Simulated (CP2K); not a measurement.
# GaBH3OF (SMILES [BH2][Ga]([OH])[F]): GFN1-xTB

Aim: the energy difference between two shapes of GaBH3OF at GFN1-xTB, from 2 runs. 

The results are computed with CP2K 2026.2.

1 further run of the same task is left out (set aside as unsound or not needed).

## 1. Starting point

GaBH3OF: 7 atoms, total charge 0, spin state singlet. SMILES: `[BH2][Ga]([OH])[F]`. The shape comes from GFN2-xTB, which is rough for such elements, and wasn't checked as a minimum. This is one conformer, not always the lowest.

Bond lengths: B1–Ga2 2.056 Å, Ga2–O3 1.735 Å, Ga2–F4 1.788 Å, B1–H5 1.165 Å, B1–H6 1.164 Å, O3–H7 0.955 Å. Angles: B1–Ga2–O3 122.9°, B1–Ga2–F4 124.8°, O3–Ga2–F4 112.3°, Ga2–B1–H5 120.1°, Ga2–B1–H6 120.2°, Ga2–O3–H7 136.2°, H5–B1–H6 119.8°.

## 2. Energy and forces at GFN1-xTB

Contents of molecule.xyz:

```xyz
7

B     -0.951610     1.215850    -0.304650
Ga     0.043290    -0.550630     0.038340
O      1.721440    -0.617940     0.474790
F     -0.695340    -2.175090    -0.075060
H     -0.992550     1.663180    -1.379050
H     -1.480370     1.768910     0.572330
H      2.355140    -1.304280     0.673310
```

Contents of calc.py:

```python
import numpy as np
from ase.io import read
from ase.calculators.cp2k import CP2K

atoms = read("molecule.xyz")
atoms.set_cell([13.8, 13.9, 12.1])
atoms.center()
cp2k_input = """
&FORCE_EVAL
 METHOD Quickstep
 &DFT
  CHARGE 0
  MULTIPLICITY 1
  &QS
   METHOD XTB
   EPS_DEFAULT 1.0E-10
   &XTB
    GFN_TYPE 1
    CHECK_ATOMIC_CHARGES F
   &END XTB
  &END QS
  &POISSON
   PERIODIC NONE
   POISSON_SOLVER ANALYTIC
  &END POISSON
  &SCF
   SCF_GUESS ATOMIC
   EPS_SCF 1.0E-06
   MAX_SCF 100
   &DIAGONALIZATION
    ALGORITHM STANDARD
   &END DIAGONALIZATION
   &MIXING
    METHOD BROYDEN_MIXING
    ALPHA 0.4
    NBUFFER 8
   &END MIXING
  &END SCF
  &PRINT
   &MOMENTS
    PERIODIC F
    REFERENCE COM
    MAX_MOMENT 1
   &END MOMENTS
   &MO ON
    ENERGIES T
    OCCUPATION_NUMBERS T
    NDIGITS 6
    &EACH
     QS_SCF 0
    &END EACH
    ADD_LAST NUMERIC
   &END MO
   &HIRSHFELD OFF
   &END HIRSHFELD
  &END PRINT
 &END DFT
 &SUBSYS
 &END SUBSYS
&END FORCE_EVAL
"""
cp2k = CP2K(command="cp2k.psmp -s", label="qs", inp=cp2k_input, basis_set=None, basis_set_file=None, potential_file=None, pseudo_potential=None, xc=None, cutoff=None, max_scf=None, charge=None, uks=False,
            force_eval_method=None, print_level="LOW", poisson_solver=None, stress_tensor=False)
atoms.calc = cp2k
e = atoms.get_potential_energy()
f = atoms.get_forces()
print(f"energy = {e:.6f} eV")
print("forces (eV/angstrom):")
for s, v in zip(atoms.get_chemical_symbols(), f):
    print(f"{s:2s} {v[0]:10.5f} {v[1]:10.5f} {v[2]:10.5f}")
```

Started as:

```
$ OMP_NUM_THREADS=1 python calc.py
```

The program printed:

```text
energy = -386.454239 eV
forces (eV/angstrom):
B     0.56218   -1.09529    0.18431
Ga   -0.91191   -0.21246   -0.22475
O     0.70619    0.06600    0.18002
F     0.16703    0.41817    0.02386
H    -0.13827    0.42815   -0.54382
H    -0.37342    0.48270    0.38021
H    -0.01180   -0.08728    0.00018
```

qs.out:

```text
CP2K| version string:                                       CP2K version 2026.2
 CP2K| Input file name                                                    qs.inp

[... 22 lines left out ...]
 *** WARNING in qs_kind_types.F:2330 :: Information provided in the input ***
[... 49 lines left out ...]
  Step     Update method      Time    Convergence         Total energy    Change
[... 66 lines left out ...]
  Repulsive potential energy:                                   0.07074491950434
[... 2 lines left out ...]
  Dispersion energy:                                           -0.00134147769650
[... 5 lines left out ...]
 TB_DIPOLE| Ref. Point [Bohr]      12.32324721      12.33287593      12.18599112
[... 2 lines left out ...]
 TB_DIPOLE| Derivative [a.u.]       0.00000000       0.00000000       0.00000000
[... 38 lines left out ...]
 -------------------------------------------------------------------------------
```

Run time: 0.8 s. Hardware: 1 thread of Arm Neoverse V2, shared host.

## 3. The distorted shape

Contents of molecule.xyz:

```xyz
7

B     -0.953595     1.230048    -0.296359
Ga     0.089015    -0.559537     0.069352
O      1.727391    -0.610213     0.473865
F     -0.681336    -2.167190    -0.053096
H     -1.016267     1.622894    -1.379967
H     -1.483850     1.747303     0.568193
H      2.337911    -1.303292     0.635457
```

Contents of job.py:

```python
import numpy as np
from ase.io import read
from ase.calculators.cp2k import CP2K

atoms = read("molecule.xyz")
atoms.set_cell([13.8, 13.9, 12.0])
atoms.center()
cp2k_input = """
&FORCE_EVAL
  METHOD QS
  &DFT
    &QS
      METHOD XTB
      EPS_DEFAULT 1.0E-10
      &XTB
        GFN_TYPE 1
        CHECK_ATOMIC_CHARGES F
      &END XTB
    &END QS
    &POISSON
      PERIODIC NONE
      POISSON_SOLVER ANALYTIC
    &END POISSON
    &SCF
      SCF_GUESS ATOMIC
      EPS_SCF 1.0E-06
      MAX_SCF 100
      &DIAGONALIZATION
        ALGORITHM STANDARD
      &END DIAGONALIZATION
      &MIXING
        METHOD BROYDEN_MIXING
        ALPHA 0.4
        NBUFFER 8
      &END MIXING
    &END SCF
    &PRINT
      &MOMENTS
        PERIODIC F
        REFERENCE COM
        MAX_MOMENT 1
      &END MOMENTS
      &MO ON
        ENERGIES T
        OCCUPATION_NUMBERS T
        NDIGITS 6
        &EACH
          QS_SCF 0
        &END EACH
        ADD_LAST NUMERIC
      &END MO
      &HIRSHFELD OFF
      &END HIRSHFELD
    &END PRINT
  &END DFT
  &SUBSYS
  &END SUBSYS
&END FORCE_EVAL
"""
calculator = CP2K(command="cp2k.psmp -s", label="gas", inp=cp2k_input, basis_set=None, basis_set_file=None, potential_file=None, pseudo_potential=None, xc=None, cutoff=None, max_scf=None, charge=None, uks=False,
            force_eval_method=None, print_level="LOW", poisson_solver=None, stress_tensor=False)
atoms.calc = calculator
e = atoms.get_potential_energy()
f = atoms.get_forces()
print(f"energy = {e:.6f} eV")
print("forces (eV/angstrom):")
for s, v in zip(atoms.get_chemical_symbols(), f):
    print(f"{s:2s} {v[0]:10.5f} {v[1]:10.5f} {v[2]:10.5f}")
```

Started as:

```
$ OMP_NUM_THREADS=1 python job.py
```

The program printed:

```text
energy = -386.317321 eV
forces (eV/angstrom):
B     1.13646   -2.06293    0.05509
Ga   -2.32257    0.45896   -0.62160
O     1.20676    0.55908    0.27766
F     0.19544    0.34147    0.03675
H    -0.17724    0.56830   -0.75558
H    -0.68642    0.85640    0.82182
H     0.64757   -0.72129    0.18585
```

gas.out:

```text
CP2K| version string:                                       CP2K version 2026.2
 CP2K| Input file name                                                   gas.inp

[... 22 lines left out ...]
 *** WARNING in qs_kind_types.F:2330 :: Information provided in the input ***
[... 49 lines left out ...]
  Step     Update method      Time    Convergence         Total energy    Change
[... 85 lines left out ...]
  Repulsive potential energy:                                   0.07970132946121
[... 2 lines left out ...]
  Dispersion energy:                                           -0.00134403023399
[... 5 lines left out ...]
 TB_DIPOLE| Ref. Point [Bohr]      12.39833370      12.34175936      12.16975725
[... 2 lines left out ...]
 TB_DIPOLE| Derivative [a.u.]       0.00000000       0.00000000       0.00000000
[... 38 lines left out ...]
 -------------------------------------------------------------------------------
```

It took 0.8 s on 1 thread of Arm Neoverse V2, shared host.

## 4. Outcome

At GFN1-xTB:

```
                                                  quantity         value
                                 first shape: total energy  -14.20193 Eh
    first shape: dipole moment (from atomic charges alone)        2.73 D
                                  first shape: HOMO energy     -11.83 eV
                            first shape: dispersion energy  -3.52 kJ/mol
                             distorted shape: total energy  -14.19690 Eh
distorted shape: dipole moment (from atomic charges alone)        2.62 D
                              distorted shape: HOMO energy     -11.69 eV
                        distorted shape: dispersion energy  -3.53 kJ/mol
                    energy change with the atoms displaced      0.137 eV
```

With the atoms displaced the energy rises by 0.14 eV (3.2 kcal/mol). The first shape isn't relaxed at this level, so the change isn't measured from a minimum. The dipole (first shape) comes from point charges on the atoms alone, without atomic dipoles, so it is partial. The dipole (distorted shape) comes from point charges on the atoms alone, without atomic dipoles, so it is partial.
